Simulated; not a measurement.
# interstitial Li in Ge: molecular dynamics, part 3 of 3

Purpose: to see whether the interstitial stays in its void or moves on. The start is relaxed first. Runs: 210 steps of 1 fs under a Nosé-Hoover thermostat at 600 K; 300 steps of 1 fs under a Langevin thermostat at 840 K. The host cell (diamond) has 16 atoms; the extra atom is the last.

DFT PBE, plane waves, PAW, scalar-relativistic, no spin polarisation. Earlier steps stand in the parts before.

## 9. What the atoms did

The trajectory, every 22 steps (energies from step 0); msd is the mean square displacement from the start, the centre of mass held:

| time (fs) | T (K) | potential energy change (meV/atom) | msd Li (Å²) | msd Ge (Å²) |
| --- | --- | --- | --- | --- |
| 0.0 | 791 | 0.0 | 0.000 | 0.000 |
| 22.0 | 665 | -11.2 | 0.017 | 0.009 |
| 44.0 | 568 | -17.1 | 0.145 | 0.024 |
| 66.0 | 662 | 11.4 | 0.123 | 0.039 |
| 88.0 | 662 | 34.6 | 0.061 | 0.045 |
| 110.0 | 761 | 20.7 | 0.077 | 0.039 |
| 132.0 | 918 | 16.5 | 0.083 | 0.040 |
| 154.0 | 734 | 22.6 | 0.217 | 0.047 |
| 176.0 | 731 | 17.7 | 0.391 | 0.057 |
| 198.0 | 817 | 5.8 | 0.052 | 0.068 |
| 220.0 | 645 | 21.6 | 0.012 | 0.078 |
| 242.0 | 581 | 18.0 | 0.136 | 0.077 |
| 264.0 | 904 | 2.3 | 0.035 | 0.081 |
| 286.0 | 600 | 41.0 | 0.022 | 0.086 |
| 300.0 | 1008 | 3.7 | 0.032 | 0.090 |

time (fs), T (K) and a bar:
```
      0.0        791 ####################
     13.0        642 ############
     26.0        547 ########
     39.0        582 ##########
     52.0        491 #####
     65.0        707 ################
     78.0        383 
     91.0        723 ################
    104.0        790 ####################
    117.0        719 ################
    130.0        840 ######################
    143.0        739 #################
    157.0        917 ##########################
    170.0        657 #############
    183.0        896 #########################
    196.0        843 ######################
    209.0        581 ##########
    222.0        741 #################
    235.0        570 #########
    248.0        608 ###########
    261.0        853 #######################
    274.0        732 #################
    287.0        645 #############
    300.0       1008 ##############################
```

Pair distribution over the second half of the run:

| r (Å) | g Ge–Ge | g Ge–Li |
| --- | --- | --- |
| 0.68 | 0.00 | 0.00 |
| 0.84 | 0.00 | 0.00 |
| 1.00 | 0.00 | 0.00 |
| 1.16 | 0.00 | 0.00 |
| 1.32 | 0.00 | 0.00 |
| 1.48 | 0.00 | 0.00 |
| 1.64 | 0.00 | 0.00 |
| 1.80 | 0.00 | 0.00 |
| 1.96 | 0.00 | 0.00 |
| 2.12 | 0.00 | 0.26 |
| 2.28 | 1.27 | 2.01 |
| 2.44 | 4.18 | 2.17 |
| 2.60 | 2.29 | 3.74 |
| 2.76 | 0.15 | 3.27 |
| 2.92 | 0.00 | 1.95 |
| 3.08 | 0.00 | 1.18 |

First peaks of g(r) that rise above 1 (not always the tallest), and, where a minimum follows, the mean number of second-named atoms round a first-named one up to the next minimum:

| pair | peak (Å) | height | minimum (Å) | neighbours |
| --- | --- | --- | --- | --- |
| Ge–Ge | 2.44 | 4.2 | 2.92 | 4.0 |
| Ge–Li | 2.60 | 3.7 | - | - |

Maxima of the velocity power spectrum (cm⁻¹, relative height; resolution about 220 cm⁻¹): 250 (100).

## 10. Snapshots as a file

Positions (Å) and forces (eV/Å):

```xyz
17
Lattice="0.000 5.660 5.660 5.660 0.000 5.660 5.660 5.660 0.000" Properties=species:S:1:pos:R:3:forces:R:3 pbc="T T T" time_fs=50.0 T=495 dE=-0.2457
Ge   -0.057   -0.236   -0.212    0.335    0.185    0.284
Ge    1.237    1.458    1.078    0.058    0.404    0.614
Ge    2.807    2.994   -0.113    0.409   -0.613    0.643
Ge    4.239    4.305    1.396   -0.146   -0.639    0.866
Ge    2.701    0.196    2.719   -0.151    0.103   -0.321
Ge    4.293    1.323    4.192    0.094    0.338   -0.656
Ge    5.696    2.926    2.970   -0.543    0.977    0.084
Ge    7.139    4.479    4.285   -1.239    0.301    0.076
Ge   -0.091    2.682    2.787   -0.542   -0.117    0.012
Ge    1.439    3.915    4.255   -0.203    0.057   -1.291
Ge    2.808    5.634    2.912    0.575   -0.335    0.851
Ge    4.310    7.018    4.543   -0.124    0.275   -1.257
Ge    2.990    2.691    5.697   -0.833   -0.763    0.221
Ge    4.098    4.268    7.096    1.627   -0.506    1.808
Ge    5.737    5.743    6.049    0.470   -0.389   -0.891
Ge    7.151    7.226    7.361    0.413   -0.069   -0.633
Li    2.678    5.321    5.677   -0.200    0.790   -0.409
17
Lattice="0.000 5.660 5.660 5.660 0.000 5.660 5.660 5.660 0.000" Properties=species:S:1:pos:R:3:forces:R:3 pbc="T T T" time_fs=100.0 T=883 dE=0.3363
Ge   -0.013   -0.236   -0.115    0.897    0.429   -0.514
Ge    1.292    1.478    1.249    0.350    0.086   -0.450
Ge    2.918    2.979   -0.071   -0.582   -0.086   -0.053
Ge    4.314    4.308    1.486   -0.867   -0.356   -0.536
Ge    2.743    0.184    2.788   -0.799   -0.031   -0.681
Ge    4.363    1.273    4.084    0.204    0.216    1.016
Ge    5.564    2.962    2.924    1.138    1.028    1.188
Ge    7.055    4.626    4.345   -0.132   -1.861   -0.158
Ge   -0.093    2.688    2.759   -0.493    0.210    0.604
Ge    1.518    3.926    4.130    0.048    0.057    0.234
Ge    3.038    5.646    2.996   -2.233   -0.340   -1.694
Ge    4.340    6.889    4.412    1.255    2.492    0.109
Ge    3.065    2.644    5.663   -1.325   -0.237    0.125
Ge    4.034    4.220    7.205    1.195    0.013   -0.202
Ge    5.711    5.727    5.971   -0.138   -0.177    1.083
Ge    7.052    7.279    7.368    1.689   -1.087   -0.838
Li    2.616    5.695    5.421   -0.207   -0.355    0.766
17
Lattice="0.000 5.660 5.660 5.660 0.000 5.660 5.660 5.660 0.000" Properties=species:S:1:pos:R:3:forces:R:3 pbc="T T T" time_fs=150.0 T=759 dE=0.3276
Ge    0.211   -0.081   -0.022   -1.710   -1.920   -1.878
Ge    1.207    1.482    1.239    1.590    2.103    1.096
Ge    2.902    3.024   -0.122   -0.244   -0.949    1.091
Ge    4.309    4.261    1.429    0.520    0.212   -0.485
Ge    2.609    0.194    2.841   -0.045   -0.733   -0.020
Ge    4.369    1.241    4.114    0.755    0.905    0.387
Ge    5.785    3.049    2.908   -0.892   -1.761   -0.457
Ge    6.977    4.340    4.399    0.079    1.680    0.268
Ge   -0.117    2.709    2.955    0.723    0.151   -1.104
Ge    1.576    3.993    4.018    0.353    0.690    0.715
Ge    2.986    5.715    2.790    0.498   -0.278    1.435
Ge    4.418    7.093    4.511   -1.392   -0.977   -0.168
Ge    3.069    2.735    5.657   -0.518   -0.953   -0.334
Ge    4.162    4.167    7.308   -0.729    0.111    0.792
Ge    5.551    5.623    6.045    1.855    0.497   -0.096
Ge    7.241    7.164    7.287   -0.939    0.617   -1.153
Li    2.756    5.280    5.688    0.096    0.605   -0.091
17
Lattice="0.000 5.660 5.660 5.660 0.000 5.660 5.660 5.660 0.000" Properties=species:S:1:pos:R:3:forces:R:3 pbc="T T T" time_fs=200.0 T=704 dE=0.1449
Ge    0.180   -0.157   -0.099    1.242    1.276   -0.743
Ge    1.308    1.707    1.350    0.287   -0.885   -0.472
Ge    2.899    3.030    0.002   -0.534    1.005    0.259
Ge    4.511    4.415    1.367   -1.815   -1.013    1.256
Ge    2.587    0.320    2.966   -0.067   -0.686    0.247
Ge    4.502    1.334    4.175    0.424   -0.282   -1.255
Ge    5.851    2.903    2.717   -0.802    0.555    1.119
Ge    6.846    4.407    4.400    0.724    0.345    0.018
Ge   -0.149    2.709    2.958   -0.014    0.726    0.117
Ge    1.565    3.962    4.206    0.426    0.223   -0.511
Ge    2.980    5.761    2.866   -0.813   -1.061   -0.685
Ge    4.188    7.061    4.467    0.853    0.656   -0.182
Ge    3.147    2.575    5.616    0.077    2.136    0.253
Ge    4.060    4.298    7.418    0.170   -0.283   -0.244
Ge    5.585    5.837    6.065   -0.006   -1.066   -0.349
Ge    7.259    7.279    7.032    0.223   -1.436    0.833
Li    2.840    5.550    5.683   -0.376   -0.210    0.339
17
Lattice="0.000 5.660 5.660 5.660 0.000 5.660 5.660 5.660 0.000" Properties=species:S:1:pos:R:3:forces:R:3 pbc="T T T" time_fs=250.0 T=641 dE=0.2542
Ge    0.232   -0.127   -0.069   -0.740   -0.147    0.518
Ge    1.296    1.604    1.224   -0.154    0.985    1.846
Ge    2.882    3.202    0.188   -0.916   -0.449   -0.907
Ge    4.487    4.320    1.501    0.027    0.365    0.835
Ge    2.631    0.205    3.017   -0.042    0.787   -0.364
Ge    4.655    1.239    4.108   -1.741   -0.197    0.139
Ge    5.838    2.778    2.841    1.012    1.408   -0.145
Ge    6.889    4.509    4.446    0.503   -1.461   -0.673
Ge   -0.233    2.758    2.989    0.798    0.216   -0.953
Ge    1.464    4.032    4.247    0.930   -0.778   -0.827
Ge    2.890    5.595    2.916    0.112    0.618    0.270
Ge    4.165    7.205    4.575   -0.527   -0.724   -0.338
Ge    3.288    2.791    5.536   -1.148   -0.470    0.252
Ge    3.962    4.290    7.361    1.663   -0.570    0.374
Ge    5.612    5.745    5.977   -0.955    0.278    0.776
Ge    7.283    7.135    7.059    0.911    0.021   -0.125
Li    2.700    5.565    5.950    0.267    0.118   -0.679
17
Lattice="0.000 5.660 5.660 5.660 0.000 5.660 5.660 5.660 0.000" Properties=species:S:1:pos:R:3:forces:R:3 pbc="T T T" time_fs=300.0 T=1008 dE=0.0636
Ge    0.174   -0.088    0.121   -0.434   -0.780   -0.415
Ge    1.327    1.573    1.419    0.499    1.262   -0.413
Ge    2.831    3.375    0.260   -0.405   -1.266   -0.353
Ge    4.539    4.239    1.755   -0.021    0.411   -0.693
Ge    2.685    0.269    2.890    0.570   -0.584   -0.096
Ge    4.598    1.126    4.075   -0.214    1.306    0.575
Ge    6.023    2.808    2.909    0.293   -0.662    0.382
Ge    7.010    4.550    4.312   -0.482   -0.172    0.884
Ge   -0.141    2.764    2.930    0.065   -0.428    0.547
Ge    1.499    4.090    4.118   -0.084    0.146    0.518
Ge    3.019    5.643    2.972   -0.397    0.656   -0.236
Ge    4.110    7.258    4.552    0.227    0.645    0.045
Ge    3.112    2.834    5.495    0.785   -0.440    0.225
Ge    4.275    4.344    7.370   -1.558   -0.351   -0.527
Ge    5.512    5.764    5.981    1.771    0.995   -0.789
Ge    7.453    7.127    7.054   -0.587   -0.411   -0.074
Li    2.753    5.635    5.630   -0.029   -0.328    0.419
```

Reading of run 2. Against a set 840 K the second half averages 729 K with a spread of 121 K (in equilibrium 17 atoms would scatter by about 166 K, over a far longer run). The farthest move is 0.63 Å, against a mean nearest distance of 2.4 Å at the start: no atom has changed site so far. The interstitial Li17 strays up to 0.63 Å from where this run began and ends 0.18 Å from it (the host's drift taken out), so it has kept its site.

## 11. Outcome

This closing draws on all 3 parts.

```
                                     quantity                                    value
                      relaxation of the start                  2 moves, 0.097 eV lower
                                run 1: length                        210 steps of 1 fs
      run 1: temperature, first and last step                            600 and 345 K
              run 1: temperature, second half            mean 366 K, from 317 to 468 K
         run 1: potential energy, second half  +58 meV/atom from this run's first step
run 1: largest change of the conserved energy                            0.03 meV/atom
 run 1: mean square displacement, second half                    Li 0.095, Ge 0.055 Å²
                                run 2: length                        300 steps of 1 fs
      run 2: temperature, first and last step                           791 and 1008 K
              run 2: temperature, second half           mean 729 K, from 521 to 1008 K
         run 2: potential energy, second half  +17 meV/atom from this run's first step
 run 2: mean square displacement, second half                    Li 0.121, Ge 0.072 Å²
```

**Reading.** Mean temperatures of the second halves: 366 K, 729 K. In the last run: the interstitial Li17 strays up to 0.63 Å from where this run began and ends 0.18 Å from it (the host's drift taken out), so it has kept its site. 300 fs on 17 atoms is far too short and small for converged averages. The cell holds an odd number of electrons and spin is off, so an unpaired electron is smeared over both spins.

Wall time of the runs with 17 atoms in the input: PBE relaxation, 22 s; PBE dynamics run (2 runs), 16 to 24 min each. They ran on 2 threads of Intel Xeon 6975P-C (Granite Rapids). Launch command: `dft run input.yaml --threads 2 --pin off --max-ram 5120MiB --backend cpu --events-out ev --progress --plain --runs-dir out`. Each time covers all that its run computed. The machines were shared, and the program was a development build.
